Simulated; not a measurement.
# NaBeH3: one candidate structure, part 2 of 2

Aim: relax NaBeH3 from this start, LaGa3Cu type (I4mm, No. 107), and see where it ends.

DFT PBE, scalar-relativistic, plane waves, PAW. Earlier steps stand in the parts before.

## Step 4: Relaxing cell and atoms

Input file input.yaml:

```yaml
crystal:
  lattice:
    - [-1.4009706595, 1.4009706595, 5.6353701799]
    - [1.4009706595, -1.4009706595, 5.6353701799]
    - [1.4009706595, 1.4009706595, -5.6353701799]
  atoms:
    - { symbol: Na, position: [0.5119977829, 0.5119977829, 0.0] }
    - { symbol: Be, position: [0.2768296629, 0.2768296629, 0.0] }
    - { symbol: H, position: [0.8442202526, 0.3442202526, 0.5] }
    - { symbol: H, position: [0.3442202526, 0.8442202526, 0.5] }
    - { symbol: H, position: [0.6936320489, 0.6936320489, 0.0] }
basis:
  ecutwfc: 420
kpoints:
  mp_grid: { grid: [18, 18, 18] }
hamiltonian:
  xc: pbe
scf:
  occupations: { method: gaussian, width: 0.1 }
output:
  forces: true
  stress: true
  eigenvalues: true
relax:
  adjacent_minimum: "off"
  f_tol: 0.01
  max_steps: 80
  cell: { stress_tol: 0.05 }
```

The run is started by

```bash
dft run input.yaml --threads 1 --pin off --max-ram 2560MiB --backend cpu --events-out ev --progress --plain --runs-dir out
```

The program printed:

```text
Warning: RAYON_NUM_THREADS=1 ignored (pool sized by the plan → 1); use --threads N
basis.fft_grid_basis auto: the FFT boxes are laid along the combinations [[1, 0, 1], [0, 1, 1], [0, 0, 1]] of the cell's own vectors, 2.802, 2.802 and 5.974 Å long. The dense box has 20×20×40 points. Along the cell's own vectors, as sized, it would have 40×40×40, 4.00 times as many. Of the 8 symmetry operations that the crystal satisfies within crystal.symmetry.tolerance (time reversal apart; of a slab, those that keep its plane) the dense box along the cell's own vectors carries 8, and the one as laid loses 6 of those. basis.fft_grid_basis: typed keeps the cell's own vectors: state it where this run's energies or levels are differenced outside the engine with another run's, or held beside a run that keeps those vectors.
Engine: dft, aarch64-unknown-linux-gnu
Pseudopotentials: kind: paw
Pseudopotential: Na, paw, valence charge 9, recommended cutoff 420 eV (normal), Na.paw
Pseudopotential: Be, paw, valence charge 2, recommended cutoff 420 eV (normal), Be.paw
Pseudopotential: H, paw, valence charge 1, recommended cutoff 420 eV (normal), H.paw
Functional definition: PBE
  parameter kappa = 0.804
  parameter beta = 0.06672455060314922
  exchange = pbe_x(kappa = kappa, mu = beta*pi^2/3)
  correlation = pbe_c(beta = beta)
Crystal: 5 atoms, lattice volume = 44.243 Å³
Basis set: ecut = 420 eV, 839 PW (Γ), FFT grids on a1+a3, a2+a3, a3, exchange–correlation on 40×40×80 points (8 copies of the dense FFT grid, shifted against one another)
Bands: 12, of which v1, the nominal top of the filled ones, is band 7 counted from 1 (6 counted from 0)
Symmetry: 8 space group operations
Space group: I4mm (ITA 107), of the structure as read, at distance tolerance 3.5e-5 Å
k-points: 480 of 5832 (time reversal used)
Non-local potential: Na, projectors of the file, l = 0: 3, l = 1: 2, l = 2: 1
Non-local potential: Be, projectors of the file, l = 0: 2, l = 1: 2, l = 2: 1
Non-local potential: H, projectors of the file, l = 0: 2, l = 1: 1
PAW form: soft (Blöchl's): semilocal exchange-correlation on the pseudo side does not see the compensation charge
PAW one-centre angular grid: Na, 110 points (default); XC on 64 Gauss nodes
PAW one-centre angular grid: Be, 110 points (default); XC on 64 Gauss nodes
PAW one-centre angular grid: H, 110 points (default); XC on 64 Gauss nodes
Initial density: superposition of atomic densities (neutral atoms: chi_scale 0, normalization atom), corrected by the library's trained network
Initial wavefunctions: pseudopotential atomic-orbital guess
Functional: x = pbe(κ = 0.804, μ = 0.2195149727645171), c = pbe(β = 0.06672455060314922)
SCF iter   1: F=—  HF=-1624.638993 eV  |F-HF|=—  |Δ(HF+E_count)|=         —  Δρ=4.63e-3  dr2=1.08e-2  ethr=1.77e-3  ⟨swp⟩=5.8  Hψ=35428  notcnv=0
preconditioner: auto → none  [metal: Δε(μ)=0.015 eV  Ē_g=9.714 eV  σ=0.100 eV  W_gap=0.08  n_scr=4 (ndim 8)  ℏωp=13.7 eV  f_vac=0.000  D(μ)=0.63/eV (n_scr^D=2)  sad-step TF]
SCF iter   2: F=—  HF=-1624.637904 eV  |F-HF|=—  |Δ(HF+E_count)|=   1.09e-3  Δρ=2.58e-3  dr2=4.14e-3  ethr=7.73e-5  ⟨swp⟩=1.0  Hψ=9600  notcnv=0
SCF iter   3: F=—  HF=-1624.638076 eV  |F-HF|=—  |Δ(HF+E_count)|=   1.72e-4  Δρ=1.13e-3  dr2=1.56e-3  ethr=2.96e-5  ⟨swp⟩=2.3  Hψ=6263  notcnv=0
SCF iter   4: F=—  HF=-1624.637640 eV  |F-HF|=—  |Δ(HF+E_count)|=   4.36e-4  Δρ=3.27e-4  dr2=6.47e-5  ethr=1.11e-5  ⟨swp⟩=2.0  Hψ=6199  notcnv=0
SCF iter   5: F=—  HF=-1624.637655 eV  |F-HF|=—  |Δ(HF+E_count)|=   1.52e-5  Δρ=1.06e-4  dr2=2.75e-6  ethr=4.62e-7  ⟨swp⟩=2.6  Hψ=7761  notcnv=0
SCF iter   6: F=—  HF=-1624.637659 eV  |F-HF|=—  |Δ(HF+E_count)|=   4.60e-6  Δρ=3.37e-5  dr2=8.07e-7  ethr=1.97e-8  ⟨swp⟩=2.0  Hψ=6807  notcnv=0
SCF iter   7: F=-1624.637659 eV  HF=-1624.637659 eV  |F-HF|=5.48e-8  |Δ(HF+E_count)|=   3.81e-8  Δρ=1.03e-5  dr2=9.12e-8  ethr=7.14e-10  ⟨swp⟩=5.5  Hψ=25211  notcnv=0
SCF 1 converged in 7 iterations: F = -1624.637659 eV  dr2 = 9.12e-8
relax step   1: F+E_penalty+E_count = -1624.63765933 eV  Δ(F+E_penalty+E_count) = +0.000e0 eV  max|allowed force component| = 2.750e-1 eV/Å  Δτ_max = 0.0000 Å  P = +0.282 GPa  Ω = 44.243 Å³  (7 SCF iters, dr2 threshold 1.00e-7 eV, accepted)
Crystal: 5 atoms, lattice volume = 45.330 Å³
Basis set: ecut = 420 eV, 911 PW (Γ), FFT grids on a1+a3, a2+a3, a3, exchange–correlation on 40×40×80 points (8 copies of the dense FFT grid, shifted against one another)
Initial density: handed on by an earlier stage of this run
Initial wavefunctions: those handed on with the density
iter 1 solved again at ethr=2.54e-5 eV; its pass at ethr=3.10e-3 eV (dr2=3.55e-3 eV) is discarded
SCF iter   1: F=—  HF=-1624.646701 eV  |F-HF|=—  |Δ(HF+E_count)|=         —  Δρ=2.39e-3  dr2=3.47e-3  ethr=2.54e-5  ⟨swp⟩=1.1  Hψ=43068  notcnv=0
preconditioner: auto → none  [metal: Δε(μ)=0.006 eV  Ē_g=9.604 eV  σ=0.100 eV  W_gap=0.04  n_scr=4 (ndim 8)  ℏωp=13.5 eV  f_vac=0.000  D(μ)=0.66/eV (n_scr^D=2)]
SCF iter   2: F=—  HF=-1624.646287 eV  |F-HF|=—  |Δ(HF+E_count)|=   4.13e-4  Δρ=8.74e-4  dr2=6.61e-4  ethr=2.48e-5  ⟨swp⟩=2.0  Hψ=6770  notcnv=0
SCF iter   3: F=—  HF=-1624.646198 eV  |F-HF|=—  |Δ(HF+E_count)|=   8.91e-5  Δρ=5.76e-4  dr2=7.29e-5  ethr=4.72e-6  ⟨swp⟩=1.9  Hψ=6490  notcnv=0
SCF iter   4: F=—  HF=-1624.646217 eV  |F-HF|=—  |Δ(HF+E_count)|=   1.84e-5  Δρ=1.65e-4  dr2=1.19e-5  ethr=5.21e-7  ⟨swp⟩=2.2  Hψ=6900  notcnv=0
SCF iter   5: F=—  HF=-1624.646220 eV  |F-HF|=—  |Δ(HF+E_count)|=   2.89e-6  Δρ=5.32e-5  dr2=1.02e-6  ethr=8.53e-8  ⟨swp⟩=1.9  Hψ=6485  notcnv=0
SCF iter   6: F=-1624.646220 eV  HF=-1624.646220 eV  |F-HF|=3.34e-8  |Δ(HF+E_count)|=   5.55e-7  Δρ=1.11e-5  dr2=3.44e-8  ethr=3.57e-9  ⟨swp⟩=5.0  Hψ=25329  notcnv=0
SCF 2 converged in 6 iterations: F = -1624.646220 eV  dr2 = 3.44e-8
relax step   2: F+E_penalty+E_count = -1624.64622021 eV  Δ(F+E_penalty+E_count) = -8.561e-3 eV  max|allowed force component| = 1.057e-1 eV/Å  Δτ_max = 0.0401 Å  P = -0.012 GPa  Ω = 45.330 Å³  energy of the carried Pulay correction = -9.575e-4 eV  (6 SCF iters, dr2 threshold 5.00e-7 eV, accepted)
Crystal: 5 atoms, lattice volume = 45.916 Å³
iter 1 solved again at ethr=2.33e-5 eV; its pass at ethr=3.10e-3 eV (dr2=3.26e-3 eV) is discarded
SCF iter   1: F=—  HF=-1624.649031 eV  |F-HF|=—  |Δ(HF+E_count)|=         —  Δρ=2.07e-3  dr2=3.27e-3  ethr=2.33e-5  ⟨swp⟩=1.6  Hψ=41336  notcnv=0
preconditioner: auto → none  [metal: Δε(μ)=0.004 eV  Ē_g=9.541 eV  σ=0.100 eV  W_gap=0.02  n_scr=4 (ndim 8)  ℏωp=13.4 eV  f_vac=0.000  D(μ)=0.54/eV (n_scr^D=2)]
SCF iter   2: F=—  HF=-1624.648392 eV  |F-HF|=—  |Δ(HF+E_count)|=   6.40e-4  Δρ=8.29e-4  dr2=6.14e-4  ethr=2.33e-5  ⟨swp⟩=1.9  Hψ=6701  notcnv=0
SCF iter   3: F=—  HF=-1624.648260 eV  |F-HF|=—  |Δ(HF+E_count)|=   1.32e-4  Δρ=5.19e-4  dr2=5.06e-5  ethr=4.38e-6  ⟨swp⟩=1.7  Hψ=6245  notcnv=0
SCF iter   4: F=—  HF=-1624.648268 eV  |F-HF|=—  |Δ(HF+E_count)|=   7.93e-6  Δρ=1.13e-4  dr2=6.81e-6  ethr=3.62e-7  ⟨swp⟩=2.0  Hψ=6658  notcnv=0
SCF iter   5: F=-1624.648267 eV  HF=-1624.648267 eV  |F-HF|=8.93e-8  |Δ(HF+E_count)|=   8.77e-7  Δρ=2.90e-5  dr2=2.45e-7  ethr=3.57e-9  ⟨swp⟩=3.2  Hψ=21288  notcnv=0
SCF 3 converged in 5 iterations: F = -1624.648267 eV  dr2 = 2.45e-7
relax step   3: F+E_penalty+E_count = -1624.64826673 eV  Δ(F+E_penalty+E_count) = -2.047e-3 eV  max|allowed force component| = 8.421e-2 eV/Å  Δτ_max = 0.0224 Å  P = -0.083 GPa  Ω = 45.916 Å³  energy of the carried Pulay correction = -1.464e-3 eV  (5 SCF iters, dr2 threshold 5.00e-7 eV, accepted)
Crystal: 5 atoms, lattice volume = 45.894 Å³
iter 1 solved again at ethr=5.63e-6 eV; its pass at ethr=3.10e-3 eV (dr2=7.88e-4 eV) is discarded
SCF iter   1: F=—  HF=-1624.649699 eV  |F-HF|=—  |Δ(HF+E_count)|=         —  Δρ=1.23e-3  dr2=7.85e-4  ethr=5.63e-6  ⟨swp⟩=1.4  Hψ=36993  notcnv=0
preconditioner: auto → none  [metal: Δε(μ)=0.015 eV  Ē_g=9.538 eV  σ=0.100 eV  W_gap=0.09  n_scr=4 (ndim 8)  ℏωp=13.4 eV  f_vac=0.000  D(μ)=0.54/eV (n_scr^D=2)]
SCF iter   2: F=—  HF=-1624.649509 eV  |F-HF|=—  |Δ(HF+E_count)|=   1.91e-4  Δρ=4.21e-4  dr2=9.61e-5  ethr=5.61e-6  ⟨swp⟩=1.9  Hψ=6447  notcnv=0
SCF iter   3: F=—  HF=-1624.649470 eV  |F-HF|=—  |Δ(HF+E_count)|=   3.87e-5  Δρ=1.84e-4  dr2=1.67e-5  ethr=6.86e-7  ⟨swp⟩=1.9  Hψ=6312  notcnv=0
SCF iter   4: F=—  HF=-1624.649468 eV  |F-HF|=—  |Δ(HF+E_count)|=   2.24e-6  Δρ=4.85e-5  dr2=5.77e-7  ethr=1.19e-7  ⟨swp⟩=2.0  Hψ=6616  notcnv=0
SCF iter   5: F=-1624.649468 eV  HF=-1624.649468 eV  |F-HF|=1.47e-8  |Δ(HF+E_count)|=   3.11e-7  Δρ=8.41e-6  dr2=1.31e-8  ethr=3.17e-9  ⟨swp⟩=5.0  Hψ=25210  notcnv=0
SCF 4 converged in 5 iterations: F = -1624.649468 eV  dr2 = 1.31e-8
relax step   4: F+E_penalty+E_count = -1624.64946790 eV  Δ(F+E_penalty+E_count) = -1.201e-3 eV  max|allowed force component| = 1.048e-2 eV/Å  Δτ_max = 0.0201 Å  P = +0.097 GPa  Ω = 45.894 Å³  energy of the carried Pulay correction = -1.445e-3 eV  (5 SCF iters, dr2 threshold 4.43e-7 eV, accepted)
Crystal: 5 atoms, lattice volume = 46.073 Å³
iter 1 solved again at ethr=6.33e-7 eV; its pass at ethr=3.10e-3 eV (dr2=8.86e-5 eV) is discarded
SCF iter   1: F=—  HF=-1624.649387 eV  |F-HF|=—  |Δ(HF+E_count)|=         —  Δρ=3.25e-4  dr2=8.87e-5  ethr=6.33e-7  ⟨swp⟩=2.4  Hψ=37426  notcnv=0
preconditioner: auto → none  [metal: Δε(μ)=0.015 eV  Ē_g=9.507 eV  σ=0.100 eV  W_gap=0.08  n_scr=4 (ndim 8)  ℏωp=13.4 eV  f_vac=0.000  D(μ)=0.56/eV (n_scr^D=2)]
SCF iter   2: F=—  HF=-1624.649343 eV  |F-HF|=—  |Δ(HF+E_count)|=   4.44e-5  Δρ=1.00e-4  dr2=2.03e-5  ethr=6.33e-7  ⟨swp⟩=1.9  Hψ=6699  notcnv=0
SCF iter   3: F=—  HF=-1624.649337 eV  |F-HF|=—  |Δ(HF+E_count)|=   5.92e-6  Δρ=6.58e-5  dr2=1.31e-6  ethr=1.45e-7  ⟨swp⟩=1.8  Hψ=6362  notcnv=0
SCF iter   4: F=—  HF=-1624.649337 eV  |F-HF|=—  |Δ(HF+E_count)|=   1.85e-7  Δρ=1.00e-5  dr2=7.21e-8  ethr=9.36e-9  ⟨swp⟩=2.1  Hψ=7021  notcnv=0
SCF iter   5: F=-1624.649337 eV  HF=-1624.649337 eV  |F-HF|=9.24e-10  |Δ(HF+E_count)|=   1.80e-8  Δρ=2.38e-6  dr2=3.04e-9  ethr=1.88e-10  ⟨swp⟩=4.1  Hψ=18174  notcnv=0
SCF 5 converged in 5 iterations: F = -1624.649337 eV  dr2 = 3.04e-9
relax step   5: F+E_penalty+E_count = -1624.64933699 eV  Δ(F+E_penalty+E_count) = +1.309e-4 eV  max|allowed force component| = 1.398e-2 eV/Å  Δτ_max = 0.0024 Å  P = -0.078 GPa  Ω = 46.073 Å³  energy of the carried Pulay correction = -1.598e-3 eV  (5 SCF iters, dr2 threshold 2.63e-8 eV, accepted)
Crystal: 5 atoms, lattice volume = 46.014 Å³
iter 1 solved again at ethr=8.25e-8 eV; its pass at ethr=3.10e-3 eV (dr2=1.16e-5 eV) is discarded
SCF iter   1: F=—  HF=-1624.649446 eV  |F-HF|=—  |Δ(HF+E_count)|=         —  Δρ=1.54e-4  dr2=1.19e-5  ethr=8.25e-8  ⟨swp⟩=2.4  Hψ=38389  notcnv=0
preconditioner: auto → none  [metal: Δε(μ)=0.008 eV  Ē_g=9.520 eV  σ=0.100 eV  W_gap=0.04  n_scr=4 (ndim 8)  ℏωp=13.4 eV  f_vac=0.000  D(μ)=0.54/eV (n_scr^D=2)]
SCF iter   2: F=—  HF=-1624.649415 eV  |F-HF|=—  |Δ(HF+E_count)|=   3.13e-5  Δρ=3.87e-5  dr2=2.05e-6  ethr=8.25e-8  ⟨swp⟩=2.0  Hψ=6878  notcnv=0
SCF iter   3: F=—  HF=-1624.649415 eV  |F-HF|=—  |Δ(HF+E_count)|=   4.57e-7  Δρ=2.85e-5  dr2=2.95e-7  ethr=1.47e-8  ⟨swp⟩=2.1  Hψ=6819  notcnv=0
SCF iter   4: F=—  HF=-1624.649415 eV  |F-HF|=—  |Δ(HF+E_count)|=   2.78e-8  Δρ=1.04e-5  dr2=3.75e-8  ethr=2.11e-9  ⟨swp⟩=1.2  Hψ=5941  notcnv=0
SCF iter   5: F=-1624.649415 eV  HF=-1624.649415 eV  |F-HF|=7.27e-10  |Δ(HF+E_count)|=   1.18e-9  Δρ=2.38e-6  dr2=2.60e-9  ethr=1.61e-10  ⟨swp⟩=3.8  Hψ=15117  notcnv=0
SCF 6 converged in 5 iterations: F = -1624.649415 eV  dr2 = 2.60e-9
relax step   6: F+E_penalty+E_count = -1624.64941468 eV  Δ(F+E_penalty+E_count) = -7.769e-5 eV  max|allowed force component| = 4.175e-4 eV/Å  Δτ_max = 0.0011 Å  P = +0.002 GPa  Ω = 46.014 Å³  energy of the carried Pulay correction = -1.548e-3 eV  (5 SCF iters, dr2 threshold 2.26e-8 eV, accepted)
Basis set: ecut = 420 eV, 911 PW (Γ), FFT grids on a1+a3, a2+a3, a3, exchange–correlation on 40×40×90 points (8 copies of the dense FFT grid, shifted against one another)
Initial wavefunctions: pseudopotential atomic-orbital guess (no wavefunctions were taken with the density)
iter 1 solved again at ethr=2.52e-7 eV; its pass at ethr=3.10e-3 eV (dr2=3.53e-5 eV) is discarded
SCF iter   1: F=—  HF=-1624.649918 eV  |F-HF|=—  |Δ(HF+E_count)|=         —  Δρ=4.20e-4  dr2=2.94e-6  ethr=2.52e-7  ⟨swp⟩=2.1  Hψ=48316  notcnv=0
preconditioner: auto → none  [metal: Δε(μ)=0.009 eV  Ē_g=9.519 eV  σ=0.100 eV  W_gap=0.05  n_scr=4 (ndim 8)  ℏωp=13.4 eV  f_vac=0.000  D(μ)=0.54/eV (n_scr^D=2)]
SCF iter   2: F=—  HF=-1624.650858 eV  |F-HF|=—  |Δ(HF+E_count)|=   9.39e-4  Δρ=2.09e-4  dr2=1.19e-6  ethr=2.10e-8  ⟨swp⟩=2.1  Hψ=8690  notcnv=0
SCF iter   3: F=—  HF=-1624.651087 eV  |F-HF|=—  |Δ(HF+E_count)|=   2.29e-4  Δρ=9.79e-5  dr2=2.70e-7  ethr=8.52e-9  ⟨swp⟩=2.4  Hψ=7788  notcnv=0
SCF iter   4: F=—  HF=-1624.651148 eV  |F-HF|=—  |Δ(HF+E_count)|=   6.10e-5  Δρ=1.02e-5  dr2=3.06e-8  ethr=1.93e-9  ⟨swp⟩=2.0  Hψ=8668  notcnv=0
SCF iter   5: F=—  HF=-1624.651148 eV  |F-HF|=—  |Δ(HF+E_count)|=   5.16e-7  Δρ=1.59e-6  dr2=1.51e-9  ethr=2.19e-10  ⟨swp⟩=2.1  Hψ=6737  notcnv=0
SCF iter   6: F=—  HF=-1624.651148 eV  |F-HF|=—  |Δ(HF+E_count)|=   2.60e-9  Δρ=6.62e-7  dr2=2.57e-10  ethr=1.08e-11  ⟨swp⟩=2.1  Hψ=7002  notcnv=0
SCF iter   7: F=-1624.651148 eV  HF=-1624.651148 eV  |F-HF|=8.64e-12  |Δ(HF+E_count)|=  3.04e-10  Δρ=1.77e-7  dr2=2.96e-11  ethr=1.00e-12  ⟨swp⟩=4.1  Hψ=16661  notcnv=0
SCF 7 converged in 7 iterations: F = -1624.651148 eV  dr2 = 2.96e-11
relax step   7: F+E_penalty+E_count = -1624.65114835 eV  Δ(F+E_penalty+E_count) = -1.734e-3 eV  max|allowed force component| = 4.460e-4 eV/Å  Δτ_max = 0.0000 Å  P = +0.032 GPa  Ω = 46.014 Å³  stress off target by 3.37e-2 GPa  SCF on the basis re-selected at this cell (its energy is not comparable with the rows above)  (7 SCF iters)
basis re-selected at this cell: Δ(F+E_penalty+E_count) = -1.734e-3 eV, ΔP = +0.030 GPa vs the last step (what re-selecting the basis moved, of the pressure what is left beyond the Pulay correction that the steps carried, after the strain that the cell walked since its last selection, with what the two solves' SCF thresholds leave and, on support functions, any second-order correction that the steps lacked; it is no measure of the basis error at this ecutwfc). The dense FFT grid was sized anew with the basis: this SCF ran on 20×20×45 points, the steps before it on 20×20×40, so part of this shift can come from that change (see relax.cell in the input reference). This SCF's stress stands 3.37e-2 GPa from its target on what of the cell is left free (relax.cell.stress_tol is 5.00e-2 GPa) and its largest allowed force component is 4.46e-4 eV/Å (relax.f_tol is 1.00e-2 eV/Å): within both
SCF converged after 7 iterations
Free energy (F): -1624.651148 eV
Harris-Foulkes:  -1624.651148 eV  (|F-HF|=8.64e-12)
Internal energy: -1624.648433 eV  (E = F + TS)
E sigma→0 (E₀):  -1624.649791 eV
Entropy (-TS):   -0.002715 eV (-0.543 meV/atom)
Fermi energy:    3.830457 eV
--- Per-component energies (eV) ---
  E_band       = -234.067514
  E_kinetic    = 179.771983
  E_local      = -1471.563890  (includes V_loc(G=0)·N_el)
  E_nonlocal   = 123.608978
  E_hartree    = 540.627710
  E_xc         = -84.681233
  E_vxc        = -104.494380  (∫ρ·V_xc dr)
  E_paw        = -323.829672  (= ΣΔE_a)
  E_vpaw       = -42.642015  (= ΣTr[D̂ρ^β])
  E_aug_tail   = -0.003551  (compensation charges beyond the density's cutoff)
  E_ewald      = -588.578759
  E_smearing   = -0.002715  (= −TS)
  E_closure    = 0.000000  (closes the sum)
  Σ components = -1624.651148   (vs F -1624.651148, Δ=0.00e0)
--- Forces (eV/Å), atoms counted from 1 ---
  atom   1  Na     0.00000000     0.00000000     0.00044673
  atom   2  Be    -0.00000000     0.00000000     0.00001102
  atom   3  H      0.00000000     0.00000000    -0.00020067
  atom   4  H      0.00000000     0.00000000    -0.00020067
  atom   5  H      0.00000000     0.00000000    -0.00005298
  max |Σ_I F_I| component: 3.42e-6 eV/Å
--- Stress (GPa, compression-positive) ---
        0.033714       0.000000      -0.000000
        0.000000       0.033714      -0.000000
       -0.000000      -0.000000       0.028399
  P = ⅓ Tr σ = 0.0319 GPa (0.319 kbar)
--- Band table (eV; the first three rows and the last of 480) ---
  k-point 0: bands = ["-49.7516", "-21.6136", "-21.6136", "-21.5920", "-6.1702", "-1.1752", "2.5881", "5.8841", "10.1756", "10.1756", "10.7137", "12.5346"]
  k-point 1: bands = ["-49.7503", "-21.6208", "-21.6196", "-21.5900", "-6.0754", "-1.0786", "2.7004", "5.3269", "9.7095", "10.7119", "10.7599", "12.6699"]
  k-point 2: bands = ["-49.7467", "-21.6411", "-21.6368", "-21.5844", "-5.7925", "-0.7915", "3.0334", "4.2042", "8.8848", "10.3462", "11.5947", "12.9695"]
  k-point 479: bands = ["-49.7516", "-21.6136", "-21.6136", "-21.5925", "-6.0198", "-2.0052", "4.8604", "5.8695", "7.8127", "10.1656", "10.1656", "11.7397"]
--- Relaxed structure (6 steps of the walk, 6 accepted, 1 SCFs on fresh bases) ---
  F+E_penalty+E_count = -1624.65114835 eV   max|allowed force component| = 4.460e-4 eV/Å   (the final SCF, on the basis selected at the relaxed cell)
  cell:  # Å, volume = 46.0144 Å³
    - [-1.42472647212709, 1.42472647212709, 5.667231859020844]
    - [1.42472647212709, -1.42472647212709, 5.667231859020844]
    - [1.42472647212709, 1.42472647212709, -5.667231859020844]
  atoms:
    - { symbol: Na, position: [0.5107301483899244, 0.5107301483899244, -1.2002124072806293e-33] }
    - { symbol: Be, position: [0.28269486910089353, 0.28269486910089353, -2.7391697630256837e-33] }
    - { symbol: H, position: [0.8426144516252537, 0.3426144516252538, 0.5] }
    - { symbol: H, position: [0.3426144516252538, 0.8426144516252537, 0.5] }
    - { symbol: H, position: [0.6922460791586744, 0.6922460791586744, -5.2578210295605496e-33] }
```

It took 3 min on 1 thread of Arm Neoverse V1, shared host; peak memory 0.6 GiB.

Relaxation path:

| step | energy from step 1 (eV/cell) | largest force component (eV/Å) | pressure (GPa) | volume (Å³) |
| --- | --- | --- | --- | --- |
| 1 | 0.0000 | 0.2750 | 0.28 | 44.24 |
| 2 | -0.0086 | 0.1057 | -0.01 | 45.33 |
| 3 | -0.0106 | 0.0842 | -0.08 | 45.92 |
| 4 | -0.0118 | 0.0105 | 0.10 | 45.89 |
| 5 | -0.0117 | 0.0140 | -0.08 | 46.07 |
| 6 | -0.0118 | 0.0004 | 0.00 | 46.01 |
| 7 | -0.0135 | 0.0004 | 0.03 | 46.01 |

Step 1 is the start. Step 7 repeats the geometry before it on a plane-wave basis chosen anew for that cell, so its energy need not be comparable with the rows above.

Lengths and angles in the start's conventional setting:

|  | before | after | change |
| --- | --- | --- | --- |
| a (Å) | 2.802 | 2.849 | +1.7 % |
| b (Å) | 2.802 | 2.849 | +1.7 % |
| c (Å) | 11.271 | 11.334 | +0.6 % |
| volume (Å³/atom) | 8.85 | 9.20 | +4.0 % |
| shortest distance (Å) | 1.594 | 1.578 | -1.0 % |
| space group (0.01 Å) | I4mm | I4mm | same |

The run keeps the 8 symmetry operations of the start, so it could not have lowered the symmetry.

## Step 5: Results

The summary covers parts 1 to 2. Changes of volume or cell count from the first structure of part 1.

Formation energies count from the elements, computed with the same settings in runs not shown here.

```
                          quantity                                                                       value
               cell (conventional)  a = 2.849 Å, b = 2.849 Å, c = 11.334 Å, α = 90.00°, β = 90.00°, γ = 90.00°
                       space group                                                              I4mm (No. 107)
                            volume                                                                9.20 Å³/atom
                   gap on the mesh                                                                none (metal)
formation energy from the elements                                                              +0.430 eV/atom
```

**Reading.** The space group stayed I4mm, and from the first guess the volume went from 6.90 to 9.20 Å³/atom. The formation energy of +0.43 eV/atom is positive, so the elements lie lower than this structure; another structure of the compound can lie lower.
